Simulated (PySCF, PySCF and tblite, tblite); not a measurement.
# C₆H₇NO: a scan of ring puckering, part 2 of 4

PySCF and tblite. Atoms count from 0. Earlier steps stand in the parts before.

## (9) Shieldings, coordinate held at 7.4: PBE0/pcSseg-1

What the job is given:

```
{"job": {"kind": "nmr", "xc": "PBE0", "basis": "pcSseg-1", "every": 1, "pop": false}, "charge": 0, "multiplicity": 1}
C     -1.477783     1.296052    -1.073549
C     -0.881024     0.524488    -0.181220
C     -0.833034     0.489570     1.302876
O     -1.198623     1.231991     2.169498
C     -0.124956    -0.852959     1.276071
C     -0.004065    -0.716673    -0.255558
C      1.366630    -0.400116    -0.756887
N      2.347973    -0.394633     0.020851
H     -2.079014     2.132993    -0.760107
H     -1.404000     1.116214    -2.134458
H     -0.743787    -1.677321     1.620589
H      0.832523    -0.869531     1.793126
H     -0.429274    -1.527741    -0.852083
H      1.403453    -0.162219    -1.830457
H      3.244658    -0.151335    -0.391083
```

Output:

```text
coarse grid: 13008 points
cycle   1  E = -362.0968656299  dE =  1.406e+00  |g| = 8.085e-01  |ddm| = 3.741e+00
cycle   2  E = -361.6833261633  dE =  4.135e-01  |g| = 1.663e+00  |ddm| = 2.933e+00
cycle   3  E = -362.2254978849  dE = -5.422e-01  |g| = 1.842e-01  |ddm| = 2.240e+00
cycle   4  E = -362.2329275339  dE = -7.430e-03  |g| = 6.917e-02  |ddm| = 2.383e-01
cycle   5  E = -362.2337828041  dE = -8.553e-04  |g| = 3.080e-02  |ddm| = 7.622e-02
cycle   6  E = -362.2339970881  dE = -2.143e-04  |g| = 6.003e-03  |ddm| = 2.686e-02
cycle   7  E = -362.2340039522  dE = -6.864e-06  |g| = 1.996e-03  |ddm| = 5.888e-03
final grid: 127056 points
cycle   8  E = -362.2912476997  dE = -1.536e-05  |g| = 1.342e-02  |ddm| = 3.493e-02
cycle   9  E = -362.2911408361  dE =  1.069e-04  |g| = 2.712e-02  |ddm| = 3.628e-02
cycle  10  E = -362.2912837530  dE = -1.429e-04  |g| = 2.452e-03  |ddm| = 2.557e-02
cycle  11  E = -362.2912850185  dE = -1.266e-06  |g| = 2.462e-04  |ddm| = 2.096e-03
cycle  12  E = -362.2912850251  dE = -6.575e-09  |g| = 1.918e-04  |ddm| = 4.574e-04
cycle  13  E = -362.2912850332  dE = -8.100e-09  |g| = 3.988e-05  |ddm| = 1.808e-04
cycle  14  E = -362.2912850336  dE = -3.351e-10  |g| = 1.349e-05  |ddm| = 4.888e-05
converged SCF energy = -362.2912850336

GIAO shielding tensors (ppm)
atom      isotropic    diamagn.    paramagn.     s11        s22        s33       span
  0 C       68.540     253.364    -184.824    -23.283     53.595    175.309    198.592
  1 C       24.554     263.108    -238.554    -68.658     43.869     98.452    167.110
  2 C      -14.428     247.598    -262.027   -104.917    -26.659     88.292    193.208
  3 O     -320.080     398.657    -718.737   -902.518   -386.421    328.699   1231.217
  4 C      142.112     255.081    -112.969    117.342    136.631    172.363     55.021
  5 C      141.398     250.147    -108.749    124.114    139.303    160.777     36.663
  6 C       14.485     251.304    -236.819    -97.446     15.085    125.815    223.261
  7 N      -82.728     319.682    -402.410   -413.592    -76.949    242.359    655.952
  8 H       25.605      29.380      -3.775     23.639     24.679     28.497      4.859
  9 H       26.322      30.987      -4.665     24.202     25.052     29.713      5.511
 10 H       28.867      29.738      -0.871     25.589     27.425     33.588      7.999
 11 H       27.405      29.857      -2.452     22.711     27.766     31.739      9.028
 12 H       28.195      31.245      -3.050     25.405     26.761     32.419      7.014
 13 H       23.151      30.499      -7.348     21.218     23.245     24.990      3.772
 14 H       20.712      29.110      -8.398     13.427     24.271     24.440     11.013
```

Run time: 18 s. Hardware: 1 thread of INTEL XEON PLATINUM 8581C at 2.10GHz, shared host; peak memory 0.81 GiB.

In short: HOMO -7.25 eV, LUMO -1.88 eV; dipole 4.41 D.

## (10) Shieldings, coordinate held at 35.1: PBE0/pcSseg-1

What the job is given:

```
{"job": {"kind": "nmr", "xc": "PBE0", "basis": "pcSseg-1", "every": 1, "pop": false}, "charge": 0, "multiplicity": 1}
C     -1.836650     1.079064    -0.996102
C     -0.880965     0.570841    -0.249643
C     -0.359725     0.645408     1.131349
O      0.040473     1.500741     1.859637
C     -0.297159    -0.877693     1.115774
C      0.073132    -0.656096    -0.364549
C      1.494263    -0.278940    -0.605553
N      2.348930    -0.404918     0.299918
H     -2.468419     1.868425    -0.624917
H     -2.051924     0.704815    -1.984040
H     -1.266939    -1.345096     1.239455
H      0.458018    -1.341244     1.747465
H     -0.241145    -1.414253    -1.087672
H      1.686337     0.098013    -1.621198
H      3.296818    -0.124016     0.065239
```

Output:

```text
coarse grid: 13008 points
cycle   1  E = -362.0707845934  dE =  1.465e+00  |g| = 8.191e-01  |ddm| = 3.718e+00
cycle   2  E = -361.6345536399  dE =  4.362e-01  |g| = 1.712e+00  |ddm| = 2.570e+00
cycle   3  E = -362.2030105712  dE = -5.685e-01  |g| = 1.778e-01  |ddm| = 1.927e+00
cycle   4  E = -362.2099451133  dE = -6.935e-03  |g| = 6.905e-02  |ddm| = 2.365e-01
cycle   5  E = -362.2108532289  dE = -9.081e-04  |g| = 2.863e-02  |ddm| = 7.455e-02
cycle   6  E = -362.2110405754  dE = -1.873e-04  |g| = 5.804e-03  |ddm| = 2.490e-02
cycle   7  E = -362.2110468886  dE = -6.313e-06  |g| = 2.125e-03  |ddm| = 5.620e-03
final grid: 127056 points
cycle   8  E = -362.2682720370  dE = -1.913e-05  |g| = 1.289e-02  |ddm| = 3.894e-02
cycle   9  E = -362.2681714217  dE =  1.006e-04  |g| = 2.617e-02  |ddm| = 3.231e-02
cycle  10  E = -362.2683055297  dE = -1.341e-04  |g| = 2.352e-03  |ddm| = 2.227e-02
cycle  11  E = -362.2683067138  dE = -1.184e-06  |g| = 2.841e-04  |ddm| = 1.894e-03
cycle  12  E = -362.2683067233  dE = -9.554e-09  |g| = 2.097e-04  |ddm| = 4.620e-04
cycle  13  E = -362.2683067332  dE = -9.843e-09  |g| = 3.597e-05  |ddm| = 2.050e-04
cycle  14  E = -362.2683067334  dE = -2.428e-10  |g| = 1.657e-05  |ddm| = 4.525e-05
converged SCF energy = -362.2683067334

GIAO shielding tensors (ppm)
atom      isotropic    diamagn.    paramagn.     s11        s22        s33       span
  0 C       83.665     253.532    -169.867      0.731     77.124    173.139    172.408
  1 C       24.724     265.400    -240.677    -69.660     33.392    110.439    180.099
  2 C       -3.503     246.979    -250.482    -96.622      1.469     84.644    181.266
  3 O     -239.968     397.372    -637.340   -723.419   -344.184    347.698   1071.116
  4 C      144.033     253.894    -109.861    121.470    135.465    175.165     53.695
  5 C      141.212     248.887    -107.675    117.864    138.736    167.036     49.172
  6 C       16.587     250.259    -233.672    -94.045     17.320    126.485    220.530
  7 N      -97.106     319.344    -416.450   -442.397    -93.479    244.558    686.955
  8 H       26.314      29.402      -3.088     23.897     25.405     29.640      5.743
  9 H       26.599      30.725      -4.126     24.703     25.039     30.055      5.351
 10 H       29.222      30.735      -1.513     25.717     28.394     33.554      7.837
 11 H       28.435      30.412      -1.977     24.341     26.465     34.499     10.158
 12 H       28.325      31.657      -3.332     25.930     26.429     32.615      6.685
 13 H       23.347      29.965      -6.618     21.079     24.152     24.810      3.731
 14 H       20.404      28.956      -8.552     12.601     23.891     24.721     12.120
```

Wall time 18 s (1 thread of INTEL XEON PLATINUM 8581C at 2.10GHz, shared host); peak memory 0.81 GiB.

Key values: HOMO -7.20 eV, LUMO -1.41 eV; dipole 3.96 D.

## (11) Shieldings, coordinate held at -28.8: PBE0/pcSseg-1

What the job is given:

```
{"job": {"kind": "nmr", "xc": "PBE0", "basis": "pcSseg-1", "every": 1, "pop": false}, "charge": 0, "multiplicity": 1}
C     -1.052171     1.569166    -0.917079
C     -0.928518     0.516573    -0.135622
C     -1.344520     0.105814     1.225664
O     -2.362329     0.131672     1.853236
C     -0.004341    -0.582918     1.388769
C     -0.055894    -0.760433    -0.144501
C      1.225456    -0.653771    -0.896313
N      2.267707    -0.269458    -0.316579
H     -1.661538     2.406454    -0.620649
H     -0.532231     1.653503    -1.857589
H      0.036622    -1.472454     2.014598
H      0.794655     0.102845     1.652772
H     -0.633183    -1.627181    -0.463686
H      1.148688    -0.909163    -1.963060
H      3.101244    -0.199187    -0.894273
```

Output:

```text
coarse grid: 13008 points
cycle   1  E = -362.0849129397  dE =  1.433e+00  |g| = 8.113e-01  |ddm| = 3.706e+00
cycle   2  E = -361.6852948112  dE =  3.996e-01  |g| = 1.655e+00  |ddm| = 2.520e+00
cycle   3  E = -362.2135074763  dE = -5.282e-01  |g| = 1.800e-01  |ddm| = 1.852e+00
cycle   4  E = -362.2205506729  dE = -7.043e-03  |g| = 6.982e-02  |ddm| = 2.362e-01
cycle   5  E = -362.2214466337  dE = -8.960e-04  |g| = 2.960e-02  |ddm| = 7.369e-02
cycle   6  E = -362.2216409232  dE = -1.943e-04  |g| = 6.397e-03  |ddm| = 2.572e-02
cycle   7  E = -362.2216485146  dE = -7.591e-06  |g| = 2.282e-03  |ddm| = 6.316e-03
final grid: 127056 points
cycle   8  E = -362.2793448240  dE = -1.699e-05  |g| = 1.308e-02  |ddm| = 3.227e-02
cycle   9  E = -362.2792444296  dE =  1.004e-04  |g| = 2.622e-02  |ddm| = 3.266e-02
cycle  10  E = -362.2793794508  dE = -1.350e-04  |g| = 2.405e-03  |ddm| = 2.256e-02
cycle  11  E = -362.2793806675  dE = -1.217e-06  |g| = 2.712e-04  |ddm| = 2.035e-03
cycle  12  E = -362.2793806792  dE = -1.178e-08  |g| = 1.711e-04  |ddm| = 5.116e-04
cycle  13  E = -362.2793806858  dE = -6.580e-09  |g| = 4.815e-05  |ddm| = 1.856e-04
cycle  14  E = -362.2793806863  dE = -4.824e-10  |g| = 1.532e-05  |ddm| = 4.830e-05
converged SCF energy = -362.2793806863

GIAO shielding tensors (ppm)
atom      isotropic    diamagn.    paramagn.     s11        s22        s33       span
  0 C       79.026     253.474    -174.448     -8.010     68.520    176.570    184.581
  1 C       19.498     263.667    -244.168    -74.010     27.224    105.281    179.291
  2 C       -8.049     251.903    -259.952   -104.799     -8.788     89.440    194.239
  3 O     -257.304     395.984    -653.288   -775.408   -346.104    349.601   1125.008
  4 C      142.792     251.119    -108.327    112.668    135.368    180.341     67.673
  5 C      141.026     251.938    -110.912    123.681    134.189    165.208     41.527
  6 C       12.489     250.037    -237.548    -98.324      3.072    132.720    231.044
  7 N      -94.636     320.265    -414.901   -449.911    -79.494    245.499    695.410
  8 H       26.098      29.124      -3.025     23.831     25.356     29.108      5.277
  9 H       26.764      31.175      -4.411     24.488     25.455     30.349      5.861
 10 H       29.481      29.645      -0.164     25.575     27.022     35.846     10.270
 11 H       27.734      30.046      -2.311     24.777     27.314     31.111      6.333
 12 H       28.545      31.287      -2.742     25.272     26.900     33.464      8.193
 13 H       22.693      29.860      -7.167     21.195     23.252     23.631      2.436
 14 H       20.217      28.877      -8.660     12.069     23.850     24.732     12.664
```

Run time: 17 s. Hardware: 1 thread of INTEL XEON PLATINUM 8581C at 2.10GHz, shared host; peak memory 0.81 GiB.

This run: HOMO -7.25 eV, LUMO -1.47 eV; dipole 4.12 D.

## (12) Shieldings, coordinate held at -14.8: PBE0/pcSseg-1

What the job is given:

```
{"job": {"kind": "nmr", "xc": "PBE0", "basis": "pcSseg-1", "every": 1, "pop": false}, "charge": 0, "multiplicity": 1}
C     -1.226807     1.471958    -1.004366
C     -0.916989     0.513211    -0.150408
C     -1.193548     0.266474     1.287810
O     -2.041764     0.625520     2.054159
C     -0.033514    -0.705722     1.356712
C     -0.028193    -0.728331    -0.186386
C      1.290525    -0.543762    -0.857923
N      2.329947    -0.387897    -0.176307
H     -1.855117     2.291822    -0.698017
H     -0.860147     1.489042    -2.018153
H     -0.202776    -1.641734     1.884058
H      0.875237    -0.237985     1.730170
H     -0.554460    -1.581112    -0.619673
H      1.245144    -0.540289    -1.956758
H      3.192138    -0.252415    -0.697310
```

Output:

```text
coarse grid: 13008 points
cycle   1  E = -362.0953417781  dE =  1.409e+00  |g| = 8.079e-01  |ddm| = 3.737e+00
cycle   2  E = -361.6924717391  dE =  4.029e-01  |g| = 1.651e+00  |ddm| = 2.762e+00
cycle   3  E = -362.2233132045  dE = -5.308e-01  |g| = 1.831e-01  |ddm| = 2.076e+00
cycle   4  E = -362.2306164261  dE = -7.303e-03  |g| = 6.970e-02  |ddm| = 2.376e-01
cycle   5  E = -362.2314850692  dE = -8.686e-04  |g| = 3.081e-02  |ddm| = 7.615e-02
cycle   6  E = -362.2316966388  dE = -2.116e-04  |g| = 6.263e-03  |ddm| = 2.697e-02
cycle   7  E = -362.2317040255  dE = -7.387e-06  |g| = 2.122e-03  |ddm| = 6.183e-03
final grid: 127056 points
cycle   8  E = -362.2895434770  dE = -1.412e-05  |g| = 1.364e-02  |ddm| = 3.294e-02
cycle   9  E = -362.2894327763  dE =  1.107e-04  |g| = 2.755e-02  |ddm| = 3.611e-02
cycle  10  E = -362.2895808553  dE = -1.481e-04  |g| = 2.431e-03  |ddm| = 2.519e-02
cycle  11  E = -362.2895821016  dE = -1.246e-06  |g| = 2.488e-04  |ddm| = 2.083e-03
cycle  12  E = -362.2895821104  dE = -8.776e-09  |g| = 1.718e-04  |ddm| = 4.817e-04
cycle  13  E = -362.2895821169  dE = -6.530e-09  |g| = 4.614e-05  |ddm| = 1.783e-04
cycle  14  E = -362.2895821173  dE = -4.521e-10  |g| = 1.468e-05  |ddm| = 4.904e-05
converged SCF energy = -362.2895821173

GIAO shielding tensors (ppm)
atom      isotropic    diamagn.    paramagn.     s11        s22        s33       span
  0 C       70.944     253.303    -182.360    -21.000     56.971    176.860    197.861
  1 C       21.997     263.636    -241.639    -70.716     35.353    101.355    172.071
  2 C      -12.506     249.739    -262.245   -105.669    -21.969     90.120    195.788
  3 O     -298.128     397.485    -695.613   -860.237   -373.349    339.203   1199.440
  4 C      141.577     253.081    -111.504    112.405    135.211    177.116     64.712
  5 C      141.553     251.138    -109.584    125.877    136.695    162.088     36.211
  6 C       13.692     250.983    -237.292    -97.987      7.236    131.826    229.813
  7 N      -87.931     319.920    -407.851   -432.234    -75.825    244.265    676.499
  8 H       25.682      29.232      -3.550     23.647     24.840     28.559      4.912
  9 H       26.463      31.128      -4.665     24.248     25.112     30.030      5.783
 10 H       29.216      29.409      -0.193     25.319     27.369     34.960      9.641
 11 H       27.345      30.098      -2.753     23.424     27.869     30.743      7.319
 12 H       28.203      30.821      -2.618     25.200     26.760     32.649      7.449
 13 H       22.810      30.286      -7.476     21.166     23.112     24.151      2.984
 14 H       20.429      28.979      -8.551     12.661     24.117     24.508     11.846
```

Run time: 18 s. Hardware: 1 thread of INTEL XEON PLATINUM 8581C at 2.10GHz, shared host; peak memory 0.81 GiB.

Key values: HOMO -7.24 eV, LUMO -1.77 eV; dipole 4.37 D.

## (13) Shieldings, coordinate held at -0.1: PBE0/pcSseg-1

What the job is given:

```
{"job": {"kind": "nmr", "xc": "PBE0", "basis": "pcSseg-1", "every": 1, "pop": false}, "charge": 0, "multiplicity": 1}
C     -1.387965     1.357908    -1.059726
C     -0.892868     0.517972    -0.166394
C     -0.968382     0.420054     1.313909
O     -1.522643     1.057505     2.164534
C     -0.090556    -0.816604     1.310973
C     -0.011444    -0.721668    -0.226829
C      1.341132    -0.445563    -0.794913
N      2.348236    -0.394566    -0.052315
H     -1.998408     2.189204    -0.747419
H     -1.210428     1.252557    -2.118435
H     -0.560352    -1.709284     1.716058
H      0.875972    -0.665995     1.788717
H     -0.473805    -1.547658    -0.772879
H      1.342712    -0.277302    -1.881997
H      3.232008    -0.184173    -0.508145
```

Output:

```text
coarse grid: 13008 points
cycle   1  E = -362.0973629891  dE =  1.402e+00  |g| = 8.085e-01  |ddm| = 3.754e+00
cycle   2  E = -361.6848722246  dE =  4.125e-01  |g| = 1.661e+00  |ddm| = 2.978e+00
cycle   3  E = -362.2258593817  dE = -5.410e-01  |g| = 1.847e-01  |ddm| = 2.272e+00
cycle   4  E = -362.2333152812  dE = -7.456e-03  |g| = 6.959e-02  |ddm| = 2.386e-01
cycle   5  E = -362.2341759864  dE = -8.607e-04  |g| = 3.112e-02  |ddm| = 7.672e-02
cycle   6  E = -362.2343933029  dE = -2.173e-04  |g| = 6.118e-03  |ddm| = 2.710e-02
cycle   7  E = -362.2344004067  dE = -7.104e-06  |g| = 2.024e-03  |ddm| = 5.987e-03
final grid: 127056 points
cycle   8  E = -362.2919705628  dE = -1.637e-05  |g| = 1.337e-02  |ddm| = 3.509e-02
cycle   9  E = -362.2918648266  dE =  1.057e-04  |g| = 2.697e-02  |ddm| = 3.668e-02
cycle  10  E = -362.2920063834  dE = -1.416e-04  |g| = 2.452e-03  |ddm| = 2.579e-02
cycle  11  E = -362.2920076448  dE = -1.261e-06  |g| = 2.441e-04  |ddm| = 2.117e-03
cycle  12  E = -362.2920076520  dE = -7.153e-09  |g| = 1.821e-04  |ddm| = 4.710e-04
cycle  13  E = -362.2920076592  dE = -7.228e-09  |g| = 4.289e-05  |ddm| = 1.752e-04
cycle  14  E = -362.2920076596  dE = -3.899e-10  |g| = 1.355e-05  |ddm| = 4.877e-05
converged SCF energy = -362.2920076596

GIAO shielding tensors (ppm)
atom      isotropic    diamagn.    paramagn.     s11        s22        s33       span
  0 C       68.005     253.340    -185.335    -24.584     52.305    176.295    200.879
  1 C       23.643     262.998    -239.355    -68.709     42.254     97.385    166.093
  2 C      -14.207     248.135    -262.342   -105.218    -27.281     89.876    195.094
  3 O     -317.598     398.604    -716.202   -899.454   -384.589    331.250   1230.704
  4 C      141.673     254.940    -113.267    115.292    136.434    173.293     58.001
  5 C      141.760     250.603    -108.843    125.826    139.014    160.439     34.613
  6 C       14.440     251.380    -236.940    -97.640     13.118    127.842    225.482
  7 N      -82.648     319.797    -402.445   -416.559    -74.366    242.981    659.540
  8 H       25.541      29.353      -3.812     23.737     24.498     28.387      4.650
  9 H       26.329      31.052      -4.723     24.158     25.056     29.774      5.616
 10 H       28.931      29.504      -0.573     25.355     27.468     33.969      8.614
 11 H       27.231      29.911      -2.680     22.583     27.947     31.161      8.578
 12 H       28.138      30.992      -2.854     25.229     26.799     32.386      7.157
 13 H       23.038      30.522      -7.484     21.178     23.149     24.788      3.610
 14 H       20.646      29.094      -8.448     13.243     24.253     24.441     11.198
```

It took 18 s on 1 thread of INTEL XEON PLATINUM 8581C at 2.10GHz, shared host; peak memory 0.81 GiB.

Key values: HOMO -7.24 eV, LUMO -1.89 eV; dipole 4.44 D.

## (14) Shieldings, coordinate held at 14.7: PBE0/pcSseg-1

What the job is given:

```
{"job": {"kind": "nmr", "xc": "PBE0", "basis": "pcSseg-1", "every": 1, "pop": false}, "charge": 0, "multiplicity": 1}
C     -1.574780     1.233647    -1.070550
C     -0.872115     0.531106    -0.200007
C     -0.700191     0.545877     1.275074
O     -0.869832     1.361959     2.134403
C     -0.163076    -0.875348     1.237954
C      0.010802    -0.707727    -0.285263
C      1.398003    -0.362695    -0.717372
N      2.348801    -0.390185     0.096601
H     -2.176644     2.066370    -0.747117
H     -1.595415     0.993581    -2.121993
H     -0.911305    -1.611101     1.519633
H      0.758411    -1.042748     1.791606
H     -0.379326    -1.504670    -0.923662
H      1.474164    -0.079329    -1.777846
H      3.259586    -0.127546    -0.269948
```

Output:

```text
coarse grid: 13008 points
cycle   1  E = -362.0947181743  dE =  1.413e+00  |g| = 8.083e-01  |ddm| = 3.724e+00
cycle   2  E = -361.6820228422  dE =  4.127e-01  |g| = 1.664e+00  |ddm| = 2.802e+00
cycle   3  E = -362.2233713106  dE = -5.413e-01  |g| = 1.827e-01  |ddm| = 2.132e+00
cycle   4  E = -362.2306817162  dE = -7.310e-03  |g| = 6.878e-02  |ddm| = 2.372e-01
cycle   5  E = -362.2315366069  dE = -8.549e-04  |g| = 3.032e-02  |ddm| = 7.560e-02
cycle   6  E = -362.2317459670  dE = -2.094e-04  |g| = 5.861e-03  |ddm| = 2.651e-02
cycle   7  E = -362.2317525131  dE = -6.546e-06  |g| = 1.989e-03  |ddm| = 5.751e-03
final grid: 127056 points
cycle   8  E = -362.2891717794  dE = -1.302e-05  |g| = 1.368e-02  |ddm| = 3.256e-02
cycle   9  E = -362.2890593860  dE =  1.124e-04  |g| = 2.779e-02  |ddm| = 3.598e-02
cycle  10  E = -362.2892090787  dE = -1.497e-04  |g| = 2.398e-03  |ddm| = 2.525e-02
cycle  11  E = -362.2892103010  dE = -1.222e-06  |g| = 2.579e-04  |ddm| = 2.015e-03
cycle  12  E = -362.2892103081  dE = -7.060e-09  |g| = 2.040e-04  |ddm| = 4.612e-04
cycle  13  E = -362.2892103174  dE = -9.333e-09  |g| = 3.681e-05  |ddm| = 1.881e-04
cycle  14  E = -362.2892103177  dE = -2.794e-10  |g| = 1.410e-05  |ddm| = 4.906e-05
converged SCF energy = -362.2892103177

GIAO shielding tensors (ppm)
atom      isotropic    diamagn.    paramagn.     s11        s22        s33       span
  0 C       70.462     253.409    -182.947    -20.118     57.257    174.246    194.365
  1 C       25.274     263.504    -238.230    -68.931     43.194    101.558    170.489
  2 C      -13.908     247.338    -261.246   -104.192    -23.612     86.080    190.272
  3 O     -313.525     398.418    -711.943   -884.786   -384.466    328.676   1213.461
  4 C      142.612     254.699    -112.087    118.778    136.620    172.437     53.659
  5 C      140.871     249.612    -108.741    122.003    138.768    161.842     39.840
  6 C       14.582     251.040    -236.458    -96.872     15.739    124.879    221.751
  7 N      -84.774     319.566    -404.340   -415.953    -80.908    242.539    658.492
  8 H       25.724      29.375      -3.651     23.535     24.931     28.707      5.173
  9 H       26.341      30.905      -4.563     24.315     25.023     29.686      5.371
 10 H       28.900      30.010      -1.110     25.897     27.435     33.369      7.473
 11 H       27.692      29.879      -2.187     23.139     27.440     32.496      9.356
 12 H       28.254      31.483      -3.229     25.656     26.668     32.440      6.784
 13 H       23.220      30.377      -7.157     21.224     23.413     25.022      3.798
 14 H       20.711      29.080      -8.370     13.431     24.221     24.480     11.049
```

Wall time 18 s (1 thread of INTEL XEON PLATINUM 8581C at 2.10GHz, shared host); peak memory 0.81 GiB.

This run: HOMO -7.25 eV, LUMO -1.82 eV; dipole 4.34 D.

(Part 2 of 4 ends here.)

Hardware for the timed runs behind this: one thread of Intel Xeon Platinum 8581C. The machines were shared with other jobs.
